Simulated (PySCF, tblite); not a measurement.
# C7H15As: geometry, infrared bands and NMR shifts

What infrared bands and NMR shifts should C7H15As (`CC[C@@H]([AsH2])C=C(C)C`) show?

The runs use tblite 0.8.0 and PySCF 2.14.0, with density-fitted response routines of our own; the level of theory stands in each step. All values are computed, except where a source is named. Atoms count from 0, in the outputs and in this text.

## Step 1: The molecule as given

23 atoms, charge 0, multiplicity 1; geometry from: force field or distance geometry start.

Bonds of the start (Å): C0–C1 1.52, C1–C2 1.53, C2–As3 1.97, C2–C4 1.52, C4–C5 1.36, C5–C6 1.51, C5–C7 1.50, C0–H8 1.11, C0–H9 1.11, C0–H10 1.10, C1–H11 1.11, C1–H12 1.12, C2–H13 1.11, As3–H14 1.56, As3–H15 1.57, C4–H16 1.09, C6–H17 1.12, C6–H18 1.10, C6–H19 1.10, C7–H20 1.11, C7–H21 1.12, C7–H22 1.11.

## Step 2: Geometry optimisation with GFN2-xTB

What the job is given:

```
{"job": {"kind": "relax", "xc": "GFN2-xTB", "basis": "xTB"}, "charge": 0, "multiplicity": 1}
C      2.611300     0.110500    -0.837000
C      2.047600    -0.243700     0.534200
C      0.571100    -0.635300     0.496300
As    -0.029100    -1.314300     2.247000
C     -0.302200     0.554800     0.131600
C     -1.538500     0.458300    -0.424500
C     -2.156900    -0.872700    -0.758100
C     -2.287800     1.731900    -0.707700
H      2.093500     1.007000    -1.240100
H      2.464100    -0.736500    -1.535600
H      3.684100     0.336000    -0.757000
H      2.204100     0.604300     1.238400
H      2.634700    -1.107100     0.940700
H      0.446100    -1.448600    -0.253400
H      1.168600    -2.307600     2.382900
H      0.699300    -0.188400     3.062200
H      0.093800     1.552000     0.338100
H     -2.225800    -1.511200     0.156600
H     -1.550600    -1.394000    -1.517300
H     -3.179000    -0.753900    -1.152000
H     -2.458000     2.298400     0.235100
H     -3.286300     1.521100    -1.164000
H     -1.709000     2.366200    -1.406400
```

The run is started by

```console
$ OMP_NUM_THREADS=1 python probes_run.py task.json out
```

This one command runs all jobs of the session in turn.

The program printed:

```text
step      E/eV     max force
  0    -679.43155    1.492
  1    -679.53466    0.943
  2    -679.58576    0.510
  3    -679.60419    0.271
  4    -679.61131    0.229
  5    -679.61727    0.218
  6    -679.62324    0.205
  7    -679.62602    0.118
  8    -679.62746    0.088
  9    -679.62841    0.074
 10    -679.62915    0.069
 11    -679.62973    0.056
 12    -679.63030    0.063
 13    -679.63092    0.061
 14    -679.63153    0.058
 15    -679.63205    0.063
 16    -679.63248    0.051
 17    -679.63283    0.045
 18    -679.63307    0.035
 19    -679.63324    0.033
 20    -679.63340    0.036
 21    -679.63361    0.046
 22    -679.63386    0.047
 23    -679.63410    0.035
 24    -679.63431    0.040
 25    -679.63450    0.037
 26    -679.63470    0.034
 27    -679.63488    0.035
 28    -679.63503    0.026
 29    -679.63513    0.023
 30    -679.63523    0.022
 31    -679.63534    0.023
 32    -679.63543    0.021
 33    -679.63551    0.018
 34    -679.63556    0.019
 35    -679.63560    0.019
 36    -679.63563    0.015
 37    -679.63566    0.013
 38    -679.63568    0.012
 39    -679.63571    0.014
 40    -679.63575    0.014
 41    -679.63580    0.018
 42    -679.63585    0.016
 43    -679.63589    0.016
 44    -679.63593    0.018
 45    -679.63598    0.019
 46    -679.63604    0.019
 47    -679.63610    0.020
 48    -679.63617    0.019
 49    -679.63624    0.025
 50    -679.63631    0.024
 51    -679.63639    0.020
 52    -679.63644    0.014
 53    -679.63648    0.014
 54    -679.63651    0.016
 55    -679.63656    0.017
 56    -679.63661    0.017
 57    -679.63666    0.018
 58    -679.63672    0.016
 59    -679.63678    0.019
 60    -679.63683    0.018
 61    -679.63687    0.012
 62    -679.63689    0.010
 63    -679.63692    0.009
```

Relaxation path: (not every step is listed)

```tsv
step	energy from step 0 (eV)	largest force (eV/Å)
0	0.0000	1.4924
1	-0.1031	0.9428
2	-0.1542	0.5100
3	-0.1726	0.2705
4	-0.1798	0.2294
5	-0.1857	0.2178
6	-0.1917	0.2048
7	-0.1945	0.1182
8	-0.1959	0.0879
13	-0.1994	0.0614
18	-0.2015	0.0347
23	-0.2025	0.0351
28	-0.2035	0.0263
33	-0.2040	0.0182
38	-0.2041	0.0119
43	-0.2043	0.0159
48	-0.2046	0.0191
53	-0.2049	0.0145
58	-0.2052	0.0155
59	-0.2052	0.0191
60	-0.2053	0.0179
61	-0.2053	0.0124
62	-0.2053	0.0100
63	-0.2054	0.0094
```

Close pairs (by a distance rule), those that changed most:

```tsv
bond	before (Å)	after (Å)	change (Å)
As3–H15	1.569	1.502	-0.068
As3–H14	1.562	1.507	-0.055
C2–As3	1.971	2.014	+0.042
C7–H21	1.118	1.087	-0.031
C2–C4	1.521	1.491	-0.029
C4–C5	1.359	1.332	-0.027
C1–H12	1.120	1.096	-0.025
C7–H20	1.113	1.090	-0.023
```

The next job starts from the end point, and lists it.

## Step 3: Harmonic vibrations with GFN2-xTB

What the job is given:

```
{"job": {"kind": "ir", "xc": "GFN2-xTB", "basis": "xTB"}, "charge": 0, "multiplicity": 1}
C      2.562589     0.122193    -0.858359
C      2.052550    -0.267766     0.524414
C      0.572357    -0.633268     0.501572
As    -0.050119    -1.352807     2.276255
C     -0.284858     0.535438     0.149710
C     -1.491784     0.469255    -0.409199
C     -2.124105    -0.847982    -0.753327
C     -2.262451     1.724336    -0.723089
H      1.985938     0.953725    -1.257579
H      2.471335    -0.715332    -1.547238
H      3.609163     0.416342    -0.812395
H      2.208428     0.564272     1.218298
H      2.636024    -1.118656     0.892960
H      0.413216    -1.440704    -0.223694
H      1.172435    -2.208487     2.486206
H      0.607270    -0.259365     3.068211
H      0.127137     1.507056     0.397638
H     -2.121047    -1.510327     0.118394
H     -1.568870    -1.346185    -1.549575
H     -3.151200    -0.719060    -1.083658
H     -2.471292     2.286883     0.186402
H     -3.208691     1.495702    -1.205855
H     -1.688777     2.371719    -1.386013
```

The program printed:

```text
mode    cm-1     km/mol
  1    -155.1      0.31
  2      59.2      0.02
  3      82.4      0.12
  4     101.6      0.02
  5     110.5      0.26
  6     139.5      0.13
  7     155.4      0.18
  8     180.2      0.09
  9     234.1      0.72
 10     275.3     10.93
 11     302.1      0.79
 12     367.4      0.37
 13     425.4      0.09
 14     456.1      0.23
 15     528.2      0.76
 16     613.3     19.75
 17     722.7     42.58
 18     751.9     23.49
 19     811.6      4.78
 20     844.5      6.04
 21     863.9      3.84
 22     945.2      5.62
 23     988.6      2.24
 24     992.5      2.30
 25    1011.7      1.96
 26    1014.1    139.45
 27    1063.7      5.76
 28    1068.1      4.48
 29    1085.1      2.48
 30    1108.9      8.87
 31    1147.6      9.39
 32    1159.7     11.38
 33    1220.1     10.20
 34    1248.9      2.75
 35    1290.5      3.78
 36    1332.3      3.97
 37    1349.2      6.44
 38    1396.1     10.34
 39    1413.1      0.62
 40    1413.9      1.17
 41    1477.2      0.91
 42    1480.5      1.45
 43    1484.5      0.36
 44    1489.5      6.40
 45    1494.4      2.44
 46    1501.0      3.04
 47    1507.0      1.24
 48    1703.1      2.37
 49    1892.6    796.59
 50    1930.5    637.01
 51    2883.5     39.81
 52    2924.1     54.35
 53    2934.6     51.95
 54    2944.4     37.48
 55    2984.5     18.48
 56    2998.1     32.97
 57    3010.9     18.89
 58    3025.4     39.95
 59    3028.0     42.87
 60    3031.5     68.12
 61    3036.2     24.72
 62    3042.5      0.19
 63    3048.9     57.76
```

The strongest bands and the atoms that carry them (share of the mass-weighted mode):

```tsv
cm⁻¹	km/mol	atoms
1014	139.4	H15 49 %, H14 48 %
1893	796.6	H14 97 %
1930	637.0	H15 97 %
2924	54.4	H12 75 %, H11 15 %
2935	52.0	H17 91 %
3028	42.9	H10 50 %, H9 19 %, H8 17 %
3032	68.1	H16 83 %
3049	57.8	H21 49 %, H19 44 %
```

## Step 4: Shielding tensors: PBE0/pcSseg-1

The job, as its differences from that of step 3:

```diff
@@ -1,2 +1,2 @@
-{"job": {"kind": "ir", "xc": "GFN2-xTB", "basis": "xTB"}, "charge": 0, "multiplicity": 1}
+{"job": {"kind": "nmr", "xc": "PBE0", "basis": "pcSseg-1"}, "charge": 0, "multiplicity": 1}
 C      2.562589     0.122193    -0.858359
```

Level: GIAO PBE0/pcSseg-1 NMR shielding, non-relativistic, gas phase.

The program printed:

```text
coarse grid: 80672 points
cycle   1  E = -2510.6660849629  dE = -1.702e-01  |g| = 8.021e-01  |ddm| = 4.263e+00
cycle   2  E = -2510.6510107374  dE =  1.507e-02  |g| = 7.002e-01  |ddm| = 1.023e+00
cycle   3  E = -2510.7314904317  dE = -8.048e-02  |g| = 1.431e-01  |ddm| = 7.288e-01
cycle   4  E = -2510.7361566811  dE = -4.666e-03  |g| = 5.659e-02  |ddm| = 2.148e-01
cycle   5  E = -2510.7369312424  dE = -7.746e-04  |g| = 1.519e-02  |ddm| = 6.363e-02
cycle   6  E = -2510.7369891055  dE = -5.786e-05  |g| = 3.987e-03  |ddm| = 1.862e-02
cycle   7  E = -2510.7369926847  dE = -3.579e-06  |g| = 9.053e-04  |ddm| = 3.714e-03
final grid: 172112 points
cycle   8  E = -2510.7370339005  dE = -4.385e-08  |g| = 1.162e-03  |ddm| = 4.960e-03
cycle   9  E = -2510.7370335421  dE =  3.584e-07  |g| = 1.678e-03  |ddm| = 2.654e-03
cycle  10  E = -2510.7370342232  dE = -6.811e-07  |g| = 2.336e-04  |ddm| = 1.573e-03
cycle  11  E = -2510.7370342372  dE = -1.400e-08  |g| = 3.263e-05  |ddm| = 2.581e-04
cycle  12  E = -2510.7370342374  dE = -2.115e-10  |g| = 6.702e-06  |ddm| = 3.596e-05
converged SCF energy = -2510.7370342374

GIAO shielding tensors (ppm)
atom      isotropic    diamagn.    paramagn.     s11        s22        s33       span
  0 C      169.045     247.479     -78.434    154.246    165.496    187.392     33.146
  1 C      144.798     247.501    -102.703    127.630    137.391    169.372     41.742
  2 C      147.107     248.446    -101.339    132.238    143.358    165.724     33.487
  3 As    1621.982    2875.787   -1253.805   1392.325   1538.157   1935.465    543.141
  4 C       50.633     258.282    -207.648    -57.298     78.909    130.288    187.586
  5 C       44.914     261.575    -216.660    -73.194     49.850    158.086    231.280
  6 C      163.046     248.806     -85.760    148.121    158.253    182.765     34.644
  7 C      160.960     245.577     -84.617    133.072    156.636    193.171     60.099
  8 H       30.584      31.644      -1.060     25.574     30.999     35.179      9.604
  9 H       30.960      30.544       0.416     26.790     29.163     36.928     10.138
 10 H       30.602      28.179       2.424     25.775     27.423     38.608     12.833
 11 H       29.937      32.781      -2.844     25.451     30.865     33.494      8.043
 12 H       29.663      32.109      -2.446     23.516     31.251     34.222     10.706
 13 H       29.488      34.917      -5.428     26.522     29.159     32.784      6.262
 14 H       28.598      30.825      -2.226     21.273     24.883     39.639     18.367
 15 H       28.901      30.958      -2.057     22.678     25.585     38.439     15.761
 16 H       26.409      36.768     -10.360     23.083     25.033     31.111      8.028
 17 H       29.145      30.837      -1.691     23.481     30.707     33.247      9.766
 18 H       29.564      31.307      -1.743     25.445     28.449     34.800      9.355
 19 H       30.225      30.329      -0.104     25.809     29.165     35.699      9.890
 20 H       29.303      28.934       0.369     24.812     28.353     34.744      9.932
 21 H       30.399      29.492       0.907     25.845     29.657     35.694      9.849
 22 H       29.314      29.359      -0.045     24.608     28.431     34.903     10.296
```

Wall time 2.1 min (1 thread of Arm Neoverse N1, shared host); peak memory 1.1 GiB.

The references, computed at this level on geometries of the same kind, shield at (ppm): 1H TMS 31.72, 13C TMS 186.9, 75As AsH3 1989. Their shielding less the atom's gives the shift. The references are single molecules in the gas phase. Shifts against hydride references such as AlH4− lie on their own scale. Atoms listed in one row are averaged.

```tsv
atoms	environment	σ (ppm)	δ (ppm)
C5	fully substituted alkene carbon	44.9	142.0
C4	alkene CH	50.6	136.3
C1	sp3 CH2	144.8	42.1
C2	allylic sp3 CH bonded to As	147.1	39.8
C7	allylic methyl carbon	161.0	26.0
C6	allylic methyl carbon	163.0	23.9
C0	methyl carbon	169.0	17.9
H16	hydrogen on an alkene CH	26.41	5.31
H14, H15	hydrogen on an arsenic bonded to C	28.75	2.97
H13	hydrogen on an allylic sp3 CH bonded to As	29.49	2.23
H17, H18, H19	hydrogen on an allylic methyl carbon	29.64	2.07
H12	hydrogen on an sp3 CH2	29.66	2.05
H20, H21, H22	hydrogen on an allylic methyl carbon	29.67	2.05
H11	hydrogen on an sp3 CH2	29.94	1.78
H8, H9, H10	hydrogen on a methyl carbon	30.72	1.00
As3	arsenic bonded to C, 2 H	1622	367
```

Charges from the same density, by scheme (e):

```tsv
atoms	Mulliken	IAO	Hirshfeld	ESP fit
C0	-0.25	-0.42	-0.12	-0.20
C1	-0.19	-0.24	-0.07	-0.03
C2	-0.45	-0.26	-0.06	0.11
As3	0.06	0.20	0.13	-0.20
C4	-0.03	-0.19	-0.07	-0.44
C5	-0.41	0.02	0.01	0.32
C6	-0.17	-0.43	-0.12	-0.32
C7	-0.16	-0.43	-0.12	-0.54
```

Mayer bond orders: C0–C1 1.06, C1–C2 1.01, C2–As3 0.96, C2–C4 0.99, C4–C5 1.84, C5–C6 1.07, C5–C7 1.07.

Orbitals, density, ELF and potential are computed afterwards from the orbital file.

Frontier orbitals at PBE0/pcSseg-1, with the share of their density that lies nearest to each atom:

```tsv
orbital	energy (eV)	lies on
HOMO	-6.37	C4, C5 about 25 % each; As3 14 %; C2 8 %
LUMO	0.16	C5 28 %; C4 19 %; As3 11 %
```

ELF in a plane through or near 7 of the atoms.

Ten even steps from ' ' (0.00) to '@' (1.00):
```
                                                        
                                                        
                                                        
                    ....                                
          --####::..##@@%%..          ..                
        ::@@@@@@%%**@@@@@@==        ++##==              
        ==@@@@@@@@**@@@@@@..        ==##==..            
          --####**==**++..  ==++--..::====##@@%%::      
              ::##@@**..  --##%%%%**##==##@@@@@@##      
          ::##%%**::####++%%++%%**========%%@@@@==      
        ..%%@@@@@@==@@**..%%++**++..**::  ..--::        
        ..%%@@@@@@--**--..++::..--****..                
            --::    --##%%++    ..::::....              
              ..****==----++--  ..++==                  
            ++@@@@@@##::::++%%::  ..::                  
            **@@@@@@##****%%@@**                        
            ::%%@@%%++**%%@@@@##..                      
              ..::....--**####--                        
                        ....                            
                                                        
```
The map spans 12.5 Å across and 10.6 Å up, centred on the molecule. Atoms in the plane (x, y in Å): C1 (-2.1, 0.2), C2 (-0.8, -0.6), C5 (1.6, 0.1), H8 (-1.3, 2.2), H10 (-3.1, 2.1), H12 (-3.0, -0.4), H14 (-2.3, -2.7).

On the surface of density 0.002 e/bohr³ the electrostatic potential runs from -0.77 V near As3 to 0.65 V near H19.

## Step 5: Summary of results

| quantity | value |
| --- | --- |
| strongest single infrared mode (GFN2-xTB) | 1893 cm⁻¹, 797 km/mol |
| zero-point energy (GFN2-xTB) | 121.7 kcal/mol |
| 13C shifts against TMS (PBE0/pcSseg-1) | 142.0, 136.3, 42.1, 39.8, 26.0, 23.9, 17.9 ppm |
| 1H shifts against TMS (PBE0/pcSseg-1, means over atoms taken as alike) | 5.31, 2.97, 2.23, 2.07, 2.05, 2.05, 1.78, 1.00 ppm |
| 75As shifts against AsH3 (PBE0/pcSseg-1) | 367 ppm |
| surface potential, least and greatest | -0.77 V and 0.65 V |

Over 63 steps the energy fell by 0.205 eV; of the close pairs, As3–H15 changed most, 1.569 to 1.502 Å. The lowest mode is imaginary (155i cm⁻¹), so the xTB geometry is not a minimum. The strongest single mode, at 1893 cm⁻¹, moves mainly H14. Unscaled tight-binding wavenumbers are off by several per cent, some by more. Its intensities can rank the bands wrongly. The most deshielded hydrogen is H16 (hydrogen on an alkene CH), at 5.31 ppm: attached to an sp2 carbon and in the plane of the double bond. At PBE0/pcSseg-1: The widest tensor belongs to As3: span 543 ppm, with a paramagnetic part of -1254 ppm. Spin-orbit coupling is left out, which matters for shieldings and couplings at and beside the heavy atoms.
